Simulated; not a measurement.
# LiHf2O2: a trial structure relaxed, part 3 of 3

Aim: relax a trial structure of LiHf2O2 and see where it ends.

DFT PBE, scalar-relativistic, plane waves, PAW.

## Step 6: Changed: mp_grid.grid [4, 4, 2]

The input, input.yaml:

```yaml
crystal:
  lattice:
    - [3.4137154784, 0.0, 0.0]
    - [0.0, 3.4137154784, 0.0]
    - [0.0, 0.0, 6.8888633661]
  atoms:
    - { symbol: Li, position: [0.0, 0.0, 0.0] }
    - { symbol: Hf, position: [0.0, 0.0, 0.7074529976] }
    - { symbol: Hf, position: [0.0, 0.0, 0.2925470024] }
    - { symbol: O, position: [0.0, 0.5, 0.0] }
    - { symbol: O, position: [0.5, 0.0, 0.0] }
basis:
  ecutwfc: 420
kpoints:
  mp_grid: { grid: [4, 4, 2] }
hamiltonian:
  xc: pbe
scf:
  occupations: { method: gaussian, width: 0.1 }
output:
  forces: true
  eigenvalues: true
  stress: true
relax:
  adjacent_minimum: "off"
  f_tol: 0.01
  max_steps: 80
  cell: { stress_tol: 0.05 }
```

The run is started by

```sh
$ dft run input.yaml --threads 1 --pin off --max-ram 2560MiB --backend cpu --events-out ev --progress --plain --runs-dir out
```

What it wrote:

```text
Warning: RAYON_NUM_THREADS=1 ignored (pool sized by the plan → 1); use --threads N
The last accepted step is kept in <dir> (removed where the run ends without a failure and the disk answers)
Engine: dft, aarch64-unknown-linux-gnu
Pseudopotentials: kind: paw
Pseudopotential: Li, paw, valence charge 3, recommended cutoff 420 eV (normal), Li.paw
Pseudopotential: Hf, paw, valence charge 26, recommended cutoff 420 eV (normal), Hf.paw
Pseudopotential: O, paw, valence charge 6, recommended cutoff 420 eV (normal), O.paw
Functional definition: PBE
  parameter kappa = 0.804
  parameter beta = 0.06672455060314922
  exchange = pbe_x(kappa = kappa, mu = beta*pi^2/3)
  correlation = pbe_c(beta = beta)
Crystal: 5 atoms, lattice volume = 80.279 Å³
Basis set: ecut = 420 eV, 1555 PW (Γ), exchange–correlation on 48×48×96 points (8 copies of the dense FFT grid, shifted against one another)
Bands: 41, of which v1, the nominal top of the filled ones, is band 34 counted from 1 (33 counted from 0)
Symmetry: 16 space group operations
Space group: P4/mmm (ITA 123), of the structure as read, at distance tolerance 4.3e-5 Å
k-points: 12 of 32
Non-local potential: Li, projectors of the file, l = 0: 3, l = 1: 2, l = 2: 1
Non-local potential: Hf, projectors of the file, l = 0: 3, l = 1: 2, l = 2: 2, l = 3: 3
Non-local potential: O, projectors of the file, l = 0: 2, l = 1: 2, l = 2: 1
PAW form: soft (Blöchl's): semilocal exchange-correlation on the pseudo side does not see the compensation charge
PAW one-centre angular grid: Li, 110 points (default); XC on 64 Gauss nodes
PAW one-centre angular grid: Hf, 590 points (default); XC on 64 Gauss nodes
PAW one-centre angular grid: O, 110 points (default); XC on 64 Gauss nodes
Initial density: superposition of atomic densities (neutral atoms: chi_scale 0, normalization atom), corrected by the library's trained network
Initial wavefunctions: pseudopotential atomic-orbital guess
Functional: x = pbe(κ = 0.804, μ = 0.2195149727645171), c = pbe(β = 0.06672455060314922)
SCF iter   1: F=—  HF=-32775.691019 eV  |F-HF|=—  |Δ(HF+E_count)|=         —  Δρ=2.28e-2  dr2=7.07e-1  ethr=1.77e-3  ⟨swp⟩=5.0  Hψ=1527  notcnv=0
preconditioner: auto → LDOS  [metal: Δε(μ)=0.024 eV  Ē_g=16.077 eV  σ=0.100 eV  W_gap=0.14  n_scr=28 (ndim 8)  ℏωp=32.4 eV  f_vac=0.015  D(μ)=7.85/eV (n_scr^D=100)  β→1.0]
SCF iter   2: F=—  HF=-32775.643532 eV  |F-HF|=—  |Δ(HF+E_count)|=   4.75e-2  Δρ=7.69e-3  dr2=3.95e-2  ethr=1.05e-3  ⟨swp⟩=2.0  Hψ=655  notcnv=0  defer=16
SCF iter   3: F=—  HF=-32775.668963 eV  |F-HF|=—  |Δ(HF+E_count)|=   2.54e-2  Δρ=5.03e-3  dr2=3.47e-2  ethr=5.89e-5  ⟨swp⟩=2.0  Hψ=804  notcnv=0  defer=17
SCF iter   4: F=—  HF=-32775.668529 eV  |F-HF|=—  |Δ(HF+E_count)|=   4.34e-4  Δρ=2.18e-3  dr2=6.42e-3  ethr=5.18e-5  ⟨swp⟩=1.0  Hψ=474  notcnv=0  defer=17
SCF iter   5: F=—  HF=-32775.668294 eV  |F-HF|=—  |Δ(HF+E_count)|=   2.35e-4  Δρ=4.36e-4  dr2=2.02e-4  ethr=9.58e-6  ⟨swp⟩=1.0  Hψ=474  notcnv=0  defer=17
SCF iter   6: F=—  HF=-32775.668289 eV  |F-HF|=—  |Δ(HF+E_count)|=   5.42e-6  Δρ=9.25e-5  dr2=4.25e-6  ethr=3.01e-7  ⟨swp⟩=1.3  Hψ=480  notcnv=0  defer=17
SCF iter   7: F=—  HF=-32775.668083 eV  |F-HF|=—  |Δ(HF+E_count)|=   2.06e-4  Δρ=4.05e-5  dr2=1.28e-6  ethr=6.34e-9  ⟨swp⟩=2.0  Hψ=855  notcnv=0  defer=17
SCF iter   8: F=—  HF=-32775.668083 eV  |F-HF|=—  |Δ(HF+E_count)|=   1.35e-7  Δρ=1.50e-5  dr2=1.45e-7  ethr=1.92e-9  ⟨swp⟩=2.1  Hψ=796  notcnv=0  defer=17
SCF iter   9: F=-32775.668083 eV  HF=-32775.668083 eV  |F-HF|=1.82e-8  |Δ(HF+E_count)|=   2.64e-9  Δρ=7.79e-6  dr2=2.29e-8  ethr=1.49e-10  ⟨swp⟩=7.8  Hψ=1923  notcnv=0
SCF 1 converged in 9 iterations: F = -32775.668083 eV  dr2 = 2.29e-8
relax step   1: F+E_penalty+E_count = -32775.66808270 eV  Δ(F+E_penalty+E_count) = +0.000e0 eV  max|allowed force component| = 2.502e-3 eV/Å  Δτ_max = 0.0000 Å  P = -0.289 GPa  Ω = 80.279 Å³  (9 SCF iters, dr2 threshold 1.00e-7 eV, accepted)
Crystal: 5 atoms, lattice volume = 80.228 Å³
Basis set: ecut = 420 eV, 1563 PW (Γ), exchange–correlation on 48×48×96 points (8 copies of the dense FFT grid, shifted against one another)
Initial density: handed on by an earlier stage of this run
Initial wavefunctions: those handed on with the density
iter 1 solved again at ethr=5.93e-6 eV; its pass at ethr=3.10e-3 eV (dr2=3.97e-3 eV) is discarded
SCF iter   1: F=—  HF=-32775.670461 eV  |F-HF|=—  |Δ(HF+E_count)|=         —  Δρ=1.63e-3  dr2=4.18e-3  ethr=5.93e-6  ⟨swp⟩=2.0  Hψ=1687  notcnv=0
preconditioner: auto → LDOS  [metal: Δε(μ)=0.068 eV  Ē_g=16.079 eV  σ=0.100 eV  W_gap=0.35  n_scr=28 (ndim 8)  ℏωp=32.4 eV  f_vac=0.011  D(μ)=8.45/eV (n_scr^D=116)  β→1.0]
SCF iter   2: F=—  HF=-32775.669212 eV  |F-HF|=—  |Δ(HF+E_count)|=   1.25e-3  Δρ=1.39e-3  dr2=1.79e-3  ethr=5.93e-6  ⟨swp⟩=2.0  Hψ=743  notcnv=0
SCF iter   3: F=—  HF=-32775.669496 eV  |F-HF|=—  |Δ(HF+E_count)|=   2.84e-4  Δρ=4.16e-4  dr2=1.17e-4  ethr=2.67e-6  ⟨swp⟩=1.8  Hψ=523  notcnv=0
SCF iter   4: F=—  HF=-32775.669338 eV  |F-HF|=—  |Δ(HF+E_count)|=   1.58e-4  Δρ=2.35e-4  dr2=5.15e-5  ethr=1.75e-7  ⟨swp⟩=2.0  Hψ=858  notcnv=0
SCF iter   5: F=—  HF=-32775.669331 eV  |F-HF|=—  |Δ(HF+E_count)|=   7.09e-6  Δρ=7.03e-5  dr2=2.94e-6  ethr=7.69e-8  ⟨swp⟩=2.2  Hψ=816  notcnv=0
SCF iter   6: F=—  HF=-32775.669331 eV  |F-HF|=—  |Δ(HF+E_count)|=   7.68e-7  Δρ=2.92e-5  dr2=5.02e-7  ethr=7.46e-10  ⟨swp⟩=5.6  Hψ=2050  notcnv=0
SCF iter   7: F=-32775.669332 eV  HF=-32775.669332 eV  |F-HF|=1.09e-8  |Δ(HF+E_count)|=   2.78e-7  Δρ=1.23e-5  dr2=1.05e-7  ethr=7.46e-10  ⟨swp⟩=5.0  Hψ=1884  notcnv=0
SCF 2 converged in 7 iterations: F = -32775.669332 eV  dr2 = 1.05e-7
relax step   2: F+E_penalty+E_count = -32775.66933170 eV  Δ(F+E_penalty+E_count) = -1.249e-3 eV  max|allowed force component| = 5.821e-2 eV/Å  Δτ_max = 0.0046 Å  P = -0.172 GPa  Ω = 80.228 Å³  energy of the carried Pulay correction = +1.640e-4 eV  (7 SCF iters, dr2 threshold 5.00e-7 eV, accepted)
Crystal: 5 atoms, lattice volume = 79.764 Å³
iter 1 solved again at ethr=6.99e-4 eV; its pass at ethr=3.10e-3 eV (dr2=4.68e-1 eV) is discarded
SCF iter   1: F=—  HF=-32775.686921 eV  |F-HF|=—  |Δ(HF+E_count)|=         —  Δρ=1.68e-2  dr2=4.66e-1  ethr=6.99e-4  ⟨swp⟩=1.0  Hψ=1627  notcnv=0
preconditioner: auto → Kerker (q_TF=auto, 2.650 Å⁻¹)  [metal: Δε(μ)=0.069 eV  Ē_g=16.116 eV  σ=0.100 eV  W_gap=0.35  n_scr=28 (ndim 8)  ℏωp=32.5 eV  f_vac=0.009  D(μ)=7.46/eV (n_scr^D=84)]
SCF iter   2: F=—  HF=-32775.672961 eV  |F-HF|=—  |Δ(HF+E_count)|=   1.40e-2  Δρ=3.50e-3  dr2=2.76e-2  ethr=6.95e-4  ⟨swp⟩=1.0  Hψ=492  notcnv=0
SCF iter   3: F=—  HF=-32775.671670 eV  |F-HF|=—  |Δ(HF+E_count)|=   1.29e-3  Δρ=2.08e-3  dr2=5.88e-3  ethr=4.12e-5  ⟨swp⟩=1.0  Hψ=492  notcnv=0
SCF iter   4: F=—  HF=-32775.671020 eV  |F-HF|=—  |Δ(HF+E_count)|=   6.50e-4  Δρ=2.94e-4  dr2=1.59e-4  ethr=8.77e-6  ⟨swp⟩=1.1  Hψ=493  notcnv=0
SCF iter   5: F=—  HF=-32775.670804 eV  |F-HF|=—  |Δ(HF+E_count)|=   2.16e-4  Δρ=1.67e-4  dr2=4.52e-5  ethr=2.38e-7  ⟨swp⟩=2.2  Hψ=799  notcnv=0
SCF iter   6: F=—  HF=-32775.670787 eV  |F-HF|=—  |Δ(HF+E_count)|=   1.71e-5  Δρ=9.18e-5  dr2=1.00e-5  ethr=6.74e-8  ⟨swp⟩=2.0  Hψ=861  notcnv=0
SCF iter   7: F=—  HF=-32775.670787 eV  |F-HF|=—  |Δ(HF+E_count)|=   2.92e-7  Δρ=3.17e-5  dr2=1.13e-6  ethr=1.50e-8  ⟨swp⟩=1.7  Hψ=516  notcnv=0
SCF iter   8: F=-32775.670787 eV  HF=-32775.670787 eV  |F-HF|=5.02e-8  |Δ(HF+E_count)|=   9.92e-8  Δρ=7.92e-6  dr2=8.88e-8  ethr=6.67e-10  ⟨swp⟩=4.6  Hψ=1781  notcnv=0
SCF 3 converged in 8 iterations: F = -32775.670787 eV  dr2 = 8.88e-8
relax step   3: F+E_penalty+E_count = -32775.67078690 eV  Δ(F+E_penalty+E_count) = -1.455e-3 eV  max|allowed force component| = 3.218e-2 eV/Å  Δτ_max = 0.0023 Å  P = +0.415 GPa  Ω = 79.764 Å³  energy of the carried Pulay correction = +1.223e-3 eV  (8 SCF iters, dr2 threshold 4.47e-7 eV, accepted)
Crystal: 5 atoms, lattice volume = 80.097 Å³
iter 1 solved again at ethr=1.81e-4 eV; its pass at ethr=3.10e-3 eV (dr2=1.22e-1 eV) is discarded
SCF iter   1: F=—  HF=-32775.674669 eV  |F-HF|=—  |Δ(HF+E_count)|=         —  Δρ=8.28e-3  dr2=1.21e-1  ethr=1.81e-4  ⟨swp⟩=1.0  Hψ=1530  notcnv=0
preconditioner: auto → LDOS  [metal: Δε(μ)=0.058 eV  Ē_g=16.082 eV  σ=0.100 eV  W_gap=0.31  n_scr=28 (ndim 8)  ℏωp=32.4 eV  f_vac=0.010  D(μ)=8.07/eV (n_scr^D=116)  β→1.0]
SCF iter   2: F=—  HF=-32775.667086 eV  |F-HF|=—  |Δ(HF+E_count)|=   7.58e-3  Δρ=1.98e-3  dr2=1.19e-3  ethr=1.81e-4  ⟨swp⟩=1.0  Hψ=492  notcnv=0
SCF iter   3: F=—  HF=-32775.670961 eV  |F-HF|=—  |Δ(HF+E_count)|=   3.87e-3  Δρ=1.35e-3  dr2=3.20e-3  ethr=1.78e-6  ⟨swp⟩=2.0  Hψ=788  notcnv=0
SCF iter   4: F=—  HF=-32775.670923 eV  |F-HF|=—  |Δ(HF+E_count)|=   3.72e-5  Δρ=1.38e-4  dr2=1.67e-5  ethr=1.78e-6  ⟨swp⟩=1.3  Hψ=547  notcnv=0
SCF iter   5: F=—  HF=-32775.670696 eV  |F-HF|=—  |Δ(HF+E_count)|=   2.27e-4  Δρ=5.23e-5  dr2=1.22e-6  ethr=2.49e-8  ⟨swp⟩=2.0  Hψ=895  notcnv=0
SCF iter   6: F=-32775.670697 eV  HF=-32775.670697 eV  |F-HF|=1.33e-8  |Δ(HF+E_count)|=   7.77e-7  Δρ=2.19e-5  dr2=3.56e-7  ethr=7.46e-10  ⟨swp⟩=5.3  Hψ=2017  notcnv=0
SCF 4 converged in 6 iterations: F = -32775.670697 eV  dr2 = 3.56e-7
relax step   4: F+E_penalty+E_count = -32775.67069683 eV  Δ(F+E_penalty+E_count) = +9.007e-5 eV  max|allowed force component| = 1.199e-2 eV/Å  Δτ_max = 0.0020 Å  P = +0.036 GPa  Ω = 80.097 Å³  energy of the carried Pulay correction = +5.222e-4 eV  (6 SCF iters, dr2 threshold 5.00e-7 eV, accepted)
Crystal: 5 atoms, lattice volume = 80.117 Å³
iter 1 solved again at ethr=4.42e-7 eV; its pass at ethr=3.10e-3 eV (dr2=2.96e-4 eV) is discarded
SCF iter   1: F=—  HF=-32775.670909 eV  |F-HF|=—  |Δ(HF+E_count)|=         —  Δρ=4.26e-4  dr2=2.96e-4  ethr=4.42e-7  ⟨swp⟩=1.0  Hψ=1546  notcnv=0
preconditioner: auto → Kerker (q_TF=auto, 2.648 Å⁻¹)  [metal: Δε(μ)=0.090 eV  Ē_g=16.076 eV  σ=0.100 eV  W_gap=0.45  n_scr=28 (ndim 8)  ℏωp=32.4 eV  f_vac=0.010  D(μ)=8.16/eV (n_scr^D=116)]
SCF iter   2: F=—  HF=-32775.670903 eV  |F-HF|=—  |Δ(HF+E_count)|=   5.24e-6  Δρ=9.52e-5  dr2=1.92e-5  ethr=4.42e-7  ⟨swp⟩=1.0  Hψ=492  notcnv=0
SCF iter   3: F=—  HF=-32775.670683 eV  |F-HF|=—  |Δ(HF+E_count)|=   2.21e-4  Δρ=5.65e-5  dr2=5.14e-6  ethr=2.86e-8  ⟨swp⟩=2.0  Hψ=854  notcnv=0
SCF iter   4: F=—  HF=-32775.670668 eV  |F-HF|=—  |Δ(HF+E_count)|=   1.51e-5  Δρ=1.01e-5  dr2=7.08e-8  ethr=7.68e-9  ⟨swp⟩=1.5  Hψ=498  notcnv=0
SCF iter   5: F=—  HF=-32775.670668 eV  |F-HF|=—  |Δ(HF+E_count)|=   5.60e-9  Δρ=3.94e-6  dr2=1.82e-8  ethr=1.06e-10  ⟨swp⟩=1.9  Hψ=556  notcnv=0
SCF iter   6: F=-32775.670668 eV  HF=-32775.670668 eV  |F-HF|=3.51e-9  |Δ(HF+E_count)|=   1.32e-9  Δρ=1.32e-6  dr2=1.94e-9  ethr=1.52e-11  ⟨swp⟩=4.0  Hψ=1730  notcnv=0
SCF 5 converged in 6 iterations: F = -32775.670668 eV  dr2 = 1.94e-9
relax step   5: F+E_penalty+E_count = -32775.67066761 eV  Δ(F+E_penalty+E_count) = +2.923e-5 eV  max|allowed force component| = 2.361e-3 eV/Å  Δτ_max = 0.0004 Å  P = +0.012 GPa  Ω = 80.117 Å³  energy of the carried Pulay correction = +4.827e-4 eV  (6 SCF iters, dr2 threshold 1.02e-8 eV, accepted)
Initial wavefunctions: pseudopotential atomic-orbital guess (no wavefunctions were taken with the density)
iter 1 solved again at ethr=5.12e-8 eV; its pass at ethr=3.10e-3 eV (dr2=3.43e-5 eV) is discarded
SCF iter   1: F=—  HF=-32775.670618 eV  |F-HF|=—  |Δ(HF+E_count)|=         —  Δρ=4.78e-5  dr2=3.37e-7  ethr=5.12e-8  ⟨swp⟩=3.2  Hψ=2914  notcnv=0
preconditioner: auto → LDOS  [metal: Δε(μ)=0.092 eV  Ē_g=16.076 eV  σ=0.100 eV  W_gap=0.46  n_scr=28 (ndim 8)  ℏωp=32.4 eV  f_vac=0.010  D(μ)=8.16/eV (n_scr^D=116)  β→1.0]
SCF iter   2: F=—  HF=-32775.670396 eV  |F-HF|=—  |Δ(HF+E_count)|=   2.22e-4  Δρ=1.22e-5  dr2=4.18e-8  ethr=5.03e-10  ⟨swp⟩=2.2  Hψ=904  notcnv=0
preconditioner: auto → Kerker (q_TF=auto, 2.648 Å⁻¹)  [metal: Δε(μ)=0.092 eV  Ē_g=16.076 eV  σ=0.100 eV  W_gap=0.46  n_scr=28 (ndim 8)  ℏωp=32.4 eV  f_vac=0.010  D(μ)=8.16/eV (n_scr^D=116)  β→0.5]
SCF iter   3: F=—  HF=-32775.670396 eV  |F-HF|=—  |Δ(HF+E_count)|=   2.01e-9  Δρ=6.40e-6  dr2=3.29e-8  ethr=6.23e-11  ⟨swp⟩=2.0  Hψ=847  notcnv=0
SCF iter   4: F=—  HF=-32775.670396 eV  |F-HF|=—  |Δ(HF+E_count)|=   2.58e-8  Δρ=2.51e-6  dr2=1.89e-9  ethr=4.91e-11  ⟨swp⟩=2.2  Hψ=633  notcnv=0
SCF iter   5: F=—  HF=-32775.670396 eV  |F-HF|=—  |Δ(HF+E_count)|=  8.88e-10  Δρ=5.34e-7  dr2=2.69e-10  ethr=2.82e-12  ⟨swp⟩=2.0  Hψ=768  notcnv=0
SCF iter   6: F=—  HF=-32775.670396 eV  |F-HF|=—  |Δ(HF+E_count)|=  2.40e-10  Δρ=3.33e-7  dr2=1.54e-10  ethr=1.00e-12  ⟨swp⟩=4.4  Hψ=1795  notcnv=0
SCF iter   7: F=-32775.670396 eV  HF=-32775.670396 eV  |F-HF|=0.00e0  |Δ(HF+E_count)|=  6.55e-11  Δρ=1.08e-7  dr2=1.33e-11  ethr=1.00e-12  ⟨swp⟩=3.1  Hψ=1734  notcnv=0
SCF 6 converged in 7 iterations: F = -32775.670396 eV  dr2 = 1.33e-11
relax step   6: F+E_penalty+E_count = -32775.67039625 eV  Δ(F+E_penalty+E_count) = +2.714e-4 eV  max|allowed force component| = 2.675e-3 eV/Å  Δτ_max = 0.0000 Å  P = +0.006 GPa  Ω = 80.117 Å³  stress off target by 4.50e-2 GPa  SCF on the basis re-selected at this cell (its energy is not comparable with the rows above)  (7 SCF iters)
basis re-selected at this cell: Δ(F+E_penalty+E_count) = +2.714e-4 eV, ΔP = -0.006 GPa vs the last step (what re-selecting the basis moved, of the pressure what is left beyond the Pulay correction that the steps carried, after the strain that the cell walked since its last selection, with what the two solves' SCF thresholds leave and, on support functions, any second-order correction that the steps lacked; it is no measure of the basis error at this ecutwfc). This SCF's stress stands 4.50e-2 GPa from its target on what of the cell is left free (relax.cell.stress_tol is 5.00e-2 GPa) and its largest allowed force component is 2.67e-3 eV/Å (relax.f_tol is 1.00e-2 eV/Å): within both
SCF converged after 7 iterations
Free energy (F): -32775.670396 eV
Harris-Foulkes:  -32775.670396 eV  (|F-HF|=0.00e0)
Internal energy: -32775.629592 eV  (E = F + TS)
E sigma→0 (E₀):  -32775.649994 eV
Entropy (-TS):   -0.040804 eV (-8.161 meV/atom)
Fermi energy:    12.184581 eV
--- Per-component energies (eV) ---
  E_band       = -381.115150
  E_kinetic    = 1211.405167
  E_local      = -13000.945060  (includes V_loc(G=0)·N_el)
  E_nonlocal   = -2425.341080
  E_hartree    = 5896.157850
  E_xc         = -753.694874
  E_vxc        = -728.205726  (∫ρ·V_xc dr)
  E_paw        = -14188.097329  (= ΣΔE_a)
  E_vpaw       = 2769.651042  (= ΣTr[D̂ρ^β])
  E_aug_tail   = 0.004788  (compensation charges beyond the density's cutoff)
  E_ewald      = -9515.119054
  E_smearing   = -0.040804  (= −TS)
  E_closure    = -0.000000  (closes the sum)
  Σ components = -32775.670396   (vs F -32775.670396, Δ=0.00e0)
--- Forces (eV/Å), atoms counted from 1 ---
  atom   1  Li    -0.00000000    -0.00000000     0.00000000
  atom   2  Hf     0.00000000     0.00000000    -0.00267452
  atom   3  Hf     0.00000000     0.00000000     0.00267452
  atom   4  O      0.00000000    -0.00000000     0.00000000
  atom   5  O      0.00000000     0.00000000     0.00000000
  max |Σ_I F_I| component: 4.34e-19 eV/Å
--- Stress (GPa, compression-positive) ---
       -0.013538       0.000000       0.000000
        0.000000      -0.013538       0.000000
        0.000000       0.000000       0.045029
  P = ⅓ Tr σ = 0.0060 GPa (0.060 kbar)
--- Band table (eV; the first three rows and the last of 12) ---
  k-point 0: bands = ["-50.8313", "-50.7982", "-32.7420", "-19.5744", "-19.3393", "-19.3393", "-19.2907", "-19.2907", "-19.2069", "-6.0251", "-3.9374", "-0.8136", "-0.8136", "-0.8117", "-0.8117", "-0.7888", "-0.7811", "-0.7805", "-0.7738", "-0.7589", "-0.7589", "-0.7552", "-0.7261", "-0.7261", "-0.7218", "6.3823", "7.1336", "7.1336", "7.8082", "9.1967", "11.1858", "11.4690", "11.6445", "11.8699", "11.8699", "13.4748", "14.5676", "14.5676", "15.5848", "15.5848", "15.6494"]
  k-point 1: bands = ["-50.8289", "-50.8007", "-32.7415", "-19.6571", "-19.3370", "-19.3370", "-19.2930", "-19.2930", "-19.1212", "-6.0146", "-3.9374", "-0.8133", "-0.8133", "-0.8119", "-0.8119", "-0.7909", "-0.7885", "-0.7814", "-0.7641", "-0.7631", "-0.7535", "-0.7535", "-0.7320", "-0.7320", "-0.7118", "5.7688", "7.1651", "7.1651", "9.0831", "9.6617", "9.8285", "11.3283", "11.8833", "11.8833", "12.1102", "12.8505", "13.7831", "13.7831", "15.6838", "15.9205", "16.7149"]
  k-point 2: bands = ["-50.8277", "-50.7947", "-32.7386", "-19.5621", "-19.4416", "-19.3874", "-19.3312", "-19.2831", "-19.1977", "-5.8281", "-4.3733", "-0.8199", "-0.8189", "-0.8071", "-0.8054", "-0.7908", "-0.7825", "-0.7766", "-0.7761", "-0.7585", "-0.7582", "-0.7518", "-0.7333", "-0.7259", "-0.7190", "6.9177", "7.4996", "7.8625", "8.7798", "8.9405", "11.1699", "11.1914", "11.7893", "11.9350", "12.0853", "13.5798", "13.7395", "14.5986", "14.9804", "15.0843", "15.7115"]
  k-point 11: bands = ["-50.8143", "-50.7864", "-32.7277", "-19.6114", "-19.5156", "-19.5156", "-19.4679", "-19.4679", "-19.0824", "-5.2677", "-5.2677", "-0.8146", "-0.8146", "-0.8127", "-0.8127", "-0.7969", "-0.7890", "-0.7681", "-0.7665", "-0.7665", "-0.7623", "-0.7530", "-0.7292", "-0.7292", "-0.7022", "7.3245", "7.5069", "8.2942", "8.2942", "10.7870", "11.2537", "11.6933", "12.3271", "12.3271", "12.3997", "12.9875", "14.9888", "14.9888", "16.7818", "17.1418", "17.3755"]
--- Relaxed structure (5 steps of the walk, 5 accepted, 1 SCFs on fresh bases) ---
  F+E_penalty+E_count = -32775.67039625 eV   max|allowed force component| = 2.675e-3 eV/Å   (the final SCF, on the basis selected at the relaxed cell)
  cell:  # Å, volume = 80.1172 Å³
    - [3.3984714763709802, -4.762669268474191e-36, 0.0]
    - [-4.762669268474191e-36, 3.3984714763709802, 0.0]
    - [0.0, 0.0, 6.93679247813976]
  atoms:
    - { symbol: Li, position: [2.35531678328182e-36, 6.699567739112732e-36, 1.4164629248400587e-20] }
    - { symbol: Hf, position: [3.407633755461533e-35, -1.2687030930297567e-35, 0.7080020290909042] }
    - { symbol: Hf, position: [9.283529309543547e-36, -2.122539861425312e-36, 0.2919979709090956] }
    - { symbol: O, position: [-3.2161781806801454e-35, 0.49999999999999994, 1.4164629248400587e-20] }
    - { symbol: O, position: [0.49999999999999994, -2.115652970246126e-36, 1.4164629248400587e-20] }
```

Run time: 14 s. Hardware: 1 thread of Arm Neoverse V2, shared host; peak memory 0.35 GiB.

| run | ending | energy change | pressure (GPa) | gap (eV) | force (eV/Å) | cycles | time |
| --- | --- | --- | --- | --- | --- | --- | --- |
| step 5 | converged | 0 | 0.0 | 0.00 | 0.00 | - | 1.8 min |
| variant | converged | +5.1 meV/atom | 0.0 | 0.00 | 0.00 | - | 14 s |

Changing the k-point mesh moves the energy by +5.1 meV/atom, and the final volume goes from 79.95 to 80.12 Å³. Sampling errors of the energy have no fixed sign. These settings are too coarse to quote as the system's properties.

## Step 7: Outcome

This closing draws on all 3 parts. Changes of volume or cell count from the first structure of part 1.

| quantity | value |
| --- | --- |
| symmetry at the end (tolerance 0.05 Å) | space group P4/mmm (No. 123) |
| conventional cell | a = 3.409 Å, b = 3.409 Å, c = 6.881 Å, α = 90.00°, β = 90.00°, γ = 90.00° |
| volume | 15.99 Å³/atom |
| energy over the elements (uncorrected; H, N, O, F and Cl as molecules) | +0.33 eV/atom |
| gap on the mesh | none (metal) |

The space group P4/mmm (No. 123) is kept, and the volume per atom grows by 9.4 % from the first guess. With a positive formation energy it can't be a ground state. No finished test with a distortion of lower symmetry is shown, so the end may be a saddle point. Spin-orbit coupling is left out for Hf. Spin polarisation is off in the runs that give these values; a magnetic solution could lie lower.
